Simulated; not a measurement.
**Sc2Ag2CO4: a short molecular-dynamics run**

Aim: set Sc2Ag2CO4 (a defect cell, 9 atoms, not relaxed) in motion for 40 steps of 3 fs under a Langevin thermostat and barostat at 600 K and 0 GPa, and see how temperature, energy and positions respond.

All numbers below are computed with an electronic-structure code (DFT PBE, plane waves, PAW, scalar-relativistic, no spin polarisation).

**1. The system as given**

The cell holds 9 atoms (CAg2O4Sc2): a = 3.422 Å, b = 3.284 Å, c = 12.889 Å, α = 88.84°, β = 90.31°, γ = 59.42°.

As a file:

```
Ag Sc O C
1.0
     1.73188    2.95186   -0.00891
    -1.59244    2.87136    0.03398
    -0.16434    0.05546   12.88801
Ag Sc O C
2 2 4 1
Direct
  0.34115 0.33074 0.24969
  0.67169 0.66474 0.74821
  0.01151 0.98237 0.00000
  0.99487 0.99668 0.49853
  0.34061 0.31699 0.08096
  0.65871 0.67362 0.58093
  0.33463 0.34293 0.41702
  0.66427 0.66904 0.91710
  0.40082 0.25495 0.61909
```

**2. Dynamics**

Contents of input.yaml:

```yaml
crystal:
  lattice:
    - [1.731875, 2.951862, -0.008912]
    - [-1.592443, 2.871361, 0.033983]
    - [-0.164341, 0.055456, 12.888012]
  atoms:
    - { symbol: Ag, position: [0.34115, 0.330744, 0.249693] }
    - { symbol: Ag, position: [0.67169, 0.664743, 0.748213] }
    - { symbol: Sc, position: [0.011508, 0.982375, 4.0e-06] }
    - { symbol: Sc, position: [0.994872, 0.996683, 0.498527] }
    - { symbol: O, position: [0.340609, 0.316986, 0.080961] }
    - { symbol: O, position: [0.658708, 0.673617, 0.580925] }
    - { symbol: O, position: [0.334625, 0.342935, 0.417018] }
    - { symbol: O, position: [0.664269, 0.669042, 0.9171] }
    - { symbol: C, position: [0.400822, 0.254954, 0.619093] }
kpoints:
  mp_grid: { grid: [5, 5, 2] }
magnetization:
  spin_polarized: false
scf:
  occupations: { method: cold, width: 0.15 }
hamiltonian:
  pseudopotentials: { kind: paw }
  xc: pbe
basis:
  ecutwfc: 420
md:
  timestep: 3.0
  n_steps: 40
  ensemble: npt_langevin
  temperature: 600.0
  initial_velocities: maxwell_boltzmann
  seed: 115510
  pressure: 0.0
```

Run with:

```sh
$ dft run input.yaml --threads 2 --pin off --max-ram 2560MiB --backend cpu --events-out ev --progress --plain --runs-dir out
```

Output (excerpt; [...] marks lines left out):

```text
Warning: md: disabling space-group detection — thermal motion breaks the input geometry's symmetry, so no spatial operation reduces the k-mesh or symmetrises the density; time reversal is kept, so that k and −k are solved as one point where they differ and the mesh holds both, and exact [...]
Warning: RAYON_NUM_THREADS=2 ignored (pool sized by the plan → 2); use --threads N
[...]
Pseudopotentials: kind: paw
Pseudopotential: Ag, paw, valence charge 19, recommended cutoff 420 eV (normal), Ag.paw
Pseudopotential: Sc, paw, valence charge 11, recommended cutoff 420 eV (normal), Sc.paw
Pseudopotential: O, paw, valence charge 6, recommended cutoff 420 eV (normal), O.paw
Pseudopotential: C, paw, valence charge 4, recommended cutoff 420 eV (normal), C.paw
Functional definition: PBE
[...]
Crystal: 9 atoms, lattice volume = 124.649 Å³
Basis set: ecut = 420 eV (smoothed over ±3.0 %; plane waves to 437.0 eV, density to 1747.9 eV), 2589 PW (Γ), exchange–correlation on 48×48×180 points (8 copies of the dense FFT grid, shifted against one another)
Bands: 53, of which v1, the nominal top of the filled ones, is band 44 counted from 1 (43 counted from 0)
Symmetry: 1 space group operations
k-points: 26 of 50 (time reversal used)
[...]
SCF iter   1: F=—  HF=-21974.404022 eV  |F-HF|=—  |Δ(HF+E_count)|=         —  Δρ=6.76e-3  dr2=1.32e-1  ethr=1.77e-3  ⟨swp⟩=4.5  Hψ=4290  notcnv=0
[...]
md step     0: t =     0.00 fs  T =   533.3 K  F+E_penalty+E_count = -21974.38690186 eV  E_kin = 0.620448 eV  conserved = -21974.01595167 eV  P_inst = -2.1712 GPa  V = 124.6491 Å³  selection 1  (11 SCF iters)
[...]
md step     1: t =     3.00 fs  T =   522.1 K  F+E_penalty+E_count = -21974.36182129 eV  E_kin = 0.607414 eV  conserved = -21974.01577825 eV  P_inst = -2.2149 GPa  V = 124.6597 Å³  selection 1  (11 SCF iters)
[...]
md step     2: t =     6.00 fs  T =   547.1 K  F+E_penalty+E_count = -21974.46377031 eV  E_kin = 0.636515 eV  conserved = -21974.01408622 eV  P_inst = -2.3083 GPa  V = 124.6865 Å³  selection 1  (10 SCF iters)
[... from here on, the SCF cycles and remarks between the steps are left out ...]
```

**3. The output, continued**

The log, continued (excerpt; [...] marks lines left out):

```text
md step     3: t =     9.00 fs  T =   766.6 K  F+E_penalty+E_count = -21974.71300176 eV  E_kin = 0.891812 eV  conserved = -21974.01245697 eV  P_inst = -2.2976 GPa  V = 124.7020 Å³  selection 1  (10 SCF iters)
[...]
md step    12: t =    36.00 fs  T =  1202.6 K  F+E_penalty+E_count = -21975.83596671 eV  E_kin = 1.399051 eV  conserved = -21974.00774772 eV  P_inst = 2.7985 GPa  V = 125.0172 Å³  selection 1  (12 SCF iters)
[...]
md step    21: t =    63.00 fs  T =  1049.1 K  F+E_penalty+E_count = -21976.50667233 eV  E_kin = 1.220495 eV  conserved = -21974.00254663 eV  P_inst = 2.1549 GPa  V = 125.5864 Å³  selection 1  (11 SCF iters)
[...]
md step    30: t =    90.00 fs  T =   672.3 K  F+E_penalty+E_count = -21976.45243606 eV  E_kin = 0.782147 eV  conserved = -21974.00175471 eV  P_inst = 0.3650 GPa  V = 127.1484 Å³  selection 1  (13 SCF iters)
[...]
  atom   4  Sc     0.97137638    -0.00525121     0.53795970
  atom   5  O     -0.74943873    -0.01161638     1.57513184
  atom   6  O     -1.65886734    -1.51225333     2.17840290
  atom   7  O      0.50896520    -0.44486576    -0.47948837
  atom   8  O      0.43532166    -0.61916524    -0.60127273
[...]
--- Stress (GPa, compression-positive) ---
       -1.643587      -1.866393      -2.528885
       -1.866393      -3.295248       2.472256
       -2.528885       2.472256      -2.436048
  P = ⅓ Tr σ = -2.4583 GPa (-24.583 kbar)
--- MD trajectory: 40 steps, t = 0.0 → 120.0 fs ---
  final state: T = 583.8 K   F+E_penalty+E_count = -21976.58548648 eV   E_kin = 0.679171 eV
  conserved energy: peak-to-peak 1.178e-1 eV (1.309e-2 eV/atom) over 120.0 fs
  cell: V = 130.0233 Å³ at the end; means of 41 rows, the approach among them: V = 126.2138 Å³, P_inst = 2.2131 GPa
  mean static stress (GPa): xx 0.3683  yy -1.2375  zz 4.5086  yz -0.6774  xz 0.0174  xy -1.6534
  the result is of one more SCF, on plane waves selected at the last cell: its energy does not rank with the rows'
```

It took 8.2 min on 2 threads of an x86-64 CPU, shared host; peak memory 0.62 GiB.

**4. The trajectory**

The trajectory, every 3 steps (energies from step 0); msd is the mean square displacement from the start, the centre of mass held:

| time (fs) | T (K) | potential energy change (meV/atom) | conserved energy change (meV/atom) | volume (Å³/atom) | pressure (GPa) | msd C (Å²) | msd Sc (Å²) | msd O (Å²) | msd Ag (Å²) |
| --- | --- | --- | --- | --- | --- | --- | --- | --- | --- |
| 0.0 | 533 | 0.0 | 0.00 | 13.85 | -2.2 | 0.000 | 0.000 | 0.000 | 0.000 |
| 9.0 | 767 | -36.2 | 0.39 | 13.86 | -2.3 | 0.016 | 0.002 | 0.006 | 0.000 |
| 18.0 | 1967 | -188.1 | -8.79 | 13.85 | 2.0 | 0.210 | 0.014 | 0.022 | 0.002 |
| 27.0 | 1669 | -183.6 | -5.05 | 13.87 | 5.1 | 0.518 | 0.036 | 0.059 | 0.005 |
| 36.0 | 1203 | -161.0 | 0.91 | 13.89 | 2.8 | 0.608 | 0.060 | 0.117 | 0.013 |
| 45.0 | 1560 | -236.2 | -1.36 | 13.90 | 3.8 | 0.798 | 0.086 | 0.142 | 0.025 |
| 54.0 | 1140 | -229.9 | 0.13 | 13.94 | 7.9 | 1.140 | 0.125 | 0.143 | 0.042 |
| 63.0 | 1049 | -235.5 | 1.49 | 13.95 | 2.2 | 1.393 | 0.183 | 0.165 | 0.058 |
| 72.0 | 1039 | -256.4 | 0.61 | 13.97 | 1.9 | 1.811 | 0.240 | 0.149 | 0.075 |
| 81.0 | 818 | -239.7 | 4.31 | 14.03 | 6.5 | 2.351 | 0.275 | 0.120 | 0.090 |
| 90.0 | 672 | -229.5 | 1.58 | 14.13 | 0.4 | 2.916 | 0.289 | 0.132 | 0.101 |
| 99.0 | 597 | -234.0 | 1.14 | 14.25 | -0.1 | 3.062 | 0.285 | 0.137 | 0.109 |
| 108.0 | 501 | -234.2 | 3.32 | 14.35 | 3.1 | 2.921 | 0.270 | 0.133 | 0.112 |
| 117.0 | 537 | -247.3 | 2.07 | 14.44 | -1.6 | 2.894 | 0.250 | 0.160 | 0.112 |
| 120.0 | 584 | -244.3 | 2.40 | 14.45 | -1.9 | 2.868 | 0.244 | 0.171 | 0.111 |

time (fs), T (K) and a bar:
```
      0.0        533 
      6.0        547 
      9.0        767 ######
     15.0       1734 ##############################
     21.0       1573 ##########################
     27.0       1669 ############################
     30.0       1479 ########################
     36.0       1203 #################
     42.0       1310 ###################
     48.0       1523 #########################
     51.0       1164 ################
     57.0       1417 ######################
     63.0       1049 #############
     69.0        880 #########
     72.0       1039 #############
     78.0       1010 ############
     84.0        848 ########
     90.0        672 ###
     93.0        607 ##
     99.0        597 ##
    105.0        554 #
    111.0        606 ##
    114.0        580 #
    120.0        584 #
```

**5. Snapshots as a file**

Positions (Å) and forces (eV/Å):

```xyz
9
Lattice="1.732 2.952 -0.009 -1.592 2.871 0.034 -0.164 0.055 12.888" Properties=species:S:1:pos:R:3:forces:R:3 pbc="T T T" time_fs=15.0 T=1734 dE=-1.3253
Ag    0.040    1.951    3.242   -0.106   -0.076   -0.856
Ag    0.003    3.961    9.666    0.051   -0.143    2.094
Sc   -1.612    2.869    0.011   -0.018   -0.100    0.354
Sc    0.057    5.851    6.334   -0.487    0.467   -0.469
O     0.124    1.887    1.090   -0.389    0.153   -0.160
O    -0.006    4.002    7.438   -3.061    0.954   -0.861
O    -0.167    1.919    5.340    0.658    0.160    0.023
O    -0.171    3.919   11.877    0.576   -0.037    0.518
C     0.420    1.725    8.019    2.776   -1.380   -0.644
9
Lattice="1.733 2.954 -0.009 -1.594 2.873 0.034 -0.164 0.055 12.898" Properties=species:S:1:pos:R:3:forces:R:3 pbc="T T T" time_fs=30.0 T=1479 dE=-1.5769
Ag    0.057    1.929    3.231   -0.137   -0.065   -1.127
Ag    0.030    3.974    9.711    1.147   -0.554    3.771
Sc   -1.696    2.862   -0.018    0.121   -0.102    1.265
Sc    0.020    5.897    6.183   -0.621    0.375   -0.404
O     0.165    1.887    1.121   -0.530    0.065   -0.391
O    -0.140    4.040    7.075   -0.952   -0.600    1.943
O    -0.234    1.874    5.288    0.264    1.010   -0.487
O    -0.209    3.910   11.956    0.804    0.009   -0.168
C     0.647    1.397    8.166   -0.097   -0.138   -4.402
9
Lattice="1.734 2.956 -0.009 -1.595 2.875 0.034 -0.165 0.056 12.905" Properties=species:S:1:pos:R:3:forces:R:3 pbc="T T T" time_fs=45.0 T=1560 dE=-2.1259
Ag    0.065    1.922    3.186   -0.107   -0.023   -2.236
Ag    0.029    3.977    9.802   -0.760    0.115    0.083
Sc   -1.722    2.849   -0.014    0.384   -0.083    1.273
Sc   -0.035    5.932    6.040   -1.536   -0.314   -1.005
O     0.100    1.900    1.056   -0.402    0.018    0.157
O    -0.232    3.908    6.828    0.255    0.752    3.231
O    -0.267    1.946    5.146    0.098    0.238    0.482
O    -0.187    3.915   12.001    0.440    0.066   -0.781
C     0.606    1.152    7.941    1.630   -0.769   -1.204
9
Lattice="1.736 2.959 -0.009 -1.596 2.878 0.034 -0.165 0.056 12.919" Properties=species:S:1:pos:R:3:forces:R:3 pbc="T T T" time_fs=60.0 T=1216 dE=-2.3197
Ag    0.063    1.912    3.101   -0.303    0.006   -1.884
Ag    0.011    3.982    9.875   -1.005   -0.103   -1.199
Sc   -1.747    2.845    0.031    0.373   -0.143   -0.008
Sc   -0.129    5.921    5.860   -0.270    0.105    0.579
O    -0.059    1.901    0.977    0.444    0.061    0.950
O    -0.220    3.892    6.742   -1.219    0.420    3.227
O    -0.275    2.008    5.075    0.240   -0.324   -0.436
O    -0.108    3.941   11.993   -0.361    0.105   -0.035
C     0.597    0.883    7.850    2.101   -0.125   -1.194
9
Lattice="1.737 2.961 -0.009 -1.598 2.881 0.034 -0.165 0.056 12.929" Properties=species:S:1:pos:R:3:forces:R:3 pbc="T T T" time_fs=75.0 T=1081 dE=-2.4893
Ag    0.061    1.887    3.004   -0.358    0.090   -0.624
Ag   -0.012    3.976    9.913   -0.880   -0.419   -1.514
Sc   -1.783    2.810    0.050    0.017    0.152   -0.507
Sc   -0.216    5.942    5.713    1.078    0.102    1.619
O    -0.166    1.922    1.006    0.908   -0.132   -0.070
O    -0.172    3.925    6.830   -0.508    0.037    1.281
O    -0.249    2.020    4.994   -0.365   -0.202   -0.043
O    -0.116    3.969   12.008   -0.526    0.004    0.579
C     0.741    0.644    7.844    0.633    0.368   -0.722
9
Lattice="1.743 2.971 -0.009 -1.603 2.890 0.034 -0.165 0.056 12.974" Properties=species:S:1:pos:R:3:forces:R:3 pbc="T T T" time_fs=90.0 T=672 dE=-2.0655
Ag    0.042    1.872    2.917   -0.281    0.161    1.043
Ag   -0.038    3.971    9.952   -0.633   -0.758   -1.042
Sc   -1.849    2.752    0.052    0.076    0.515   -0.372
Sc   -0.250    5.988    5.687    1.049   -0.074    2.012
O    -0.180    1.903    1.003    0.553   -0.099   -1.282
O    -0.125    4.058    6.970   -1.066   -2.142    1.018
O    -0.264    2.054    4.925   -0.360    0.024    0.407
O    -0.174    3.986   12.096   -0.390   -0.365   -0.041
C     0.886    0.366    7.889    1.052    2.739   -1.742
9
Lattice="1.751 2.985 -0.009 -1.610 2.903 0.034 -0.166 0.056 13.031" Properties=species:S:1:pos:R:3:forces:R:3 pbc="T T T" time_fs=105.0 T=554 dE=-2.1568
Ag    0.013    1.863    2.849   -0.320    0.250    1.151
Ag   -0.062    3.956    9.975   -0.557   -0.668   -0.345
Sc   -1.931    2.725    0.066    0.440    1.036   -0.839
Sc   -0.213    6.054    5.745    0.908   -0.135    0.746
O    -0.134    1.840    0.893   -0.364    0.074    0.280
O    -0.099    4.071    7.050    1.137    1.882   -2.756
O    -0.282    2.127    4.912    0.016   -0.183    0.544
O    -0.277    4.034   12.174    0.209   -1.145   -1.098
C     1.031    0.431    7.851   -1.468   -1.111    2.317
9
Lattice="1.756 2.994 -0.009 -1.615 2.912 0.034 -0.167 0.056 13.071" Properties=species:S:1:pos:R:3:forces:R:3 pbc="T T T" time_fs=120.0 T=584 dE=-2.1986
Ag   -0.015    1.867    2.814   -0.370    0.300    0.936
Ag   -0.065    3.931    9.972   -0.570   -0.546   -0.690
Sc   -2.000    2.734    0.041    0.681    0.623   -1.777
Sc   -0.151    6.114    5.830    0.971   -0.005    0.538
O    -0.155    1.815    0.790   -0.749   -0.012    1.575
O    -0.035    4.147    6.874   -1.659   -1.512    2.178
O    -0.286    2.197    4.937    0.509   -0.445   -0.480
O    -0.343    3.992   12.129    0.435   -0.619   -0.601
C     1.041    0.473    7.900    0.752    2.216   -1.679
```

**6. Outcome**

| quantity | value |
| --- | --- |
| length | 40 steps of 3 fs |
| temperature, first and last step | 533 and 584 K |
| temperature, second half | mean 766 K, from 501 to 1216 K |
| potential energy, second half | -243 meV/atom from the start |
| largest change of the conserved energy | 8.79 meV/atom |
| volume, first and last step | 13.85 and 14.45 Å³/atom |
| mean square displacement, second half | C 2.5, Sc 0.256, O 0.142, Ag 0.094 Å² |

Against a set 600 K the second half averages 766 K, going from 1216 to 584 K over that half. By the end 1 of 9 atoms (1 C) stand more than 1.51 Å from where they began, which a hop or a large turn of a group can both give. The volume changes by +4.3 % from first to last step, and is still moving at the end, so it is no equilibrium value. 120 fs on 9 atoms is far too short and small for converged averages.
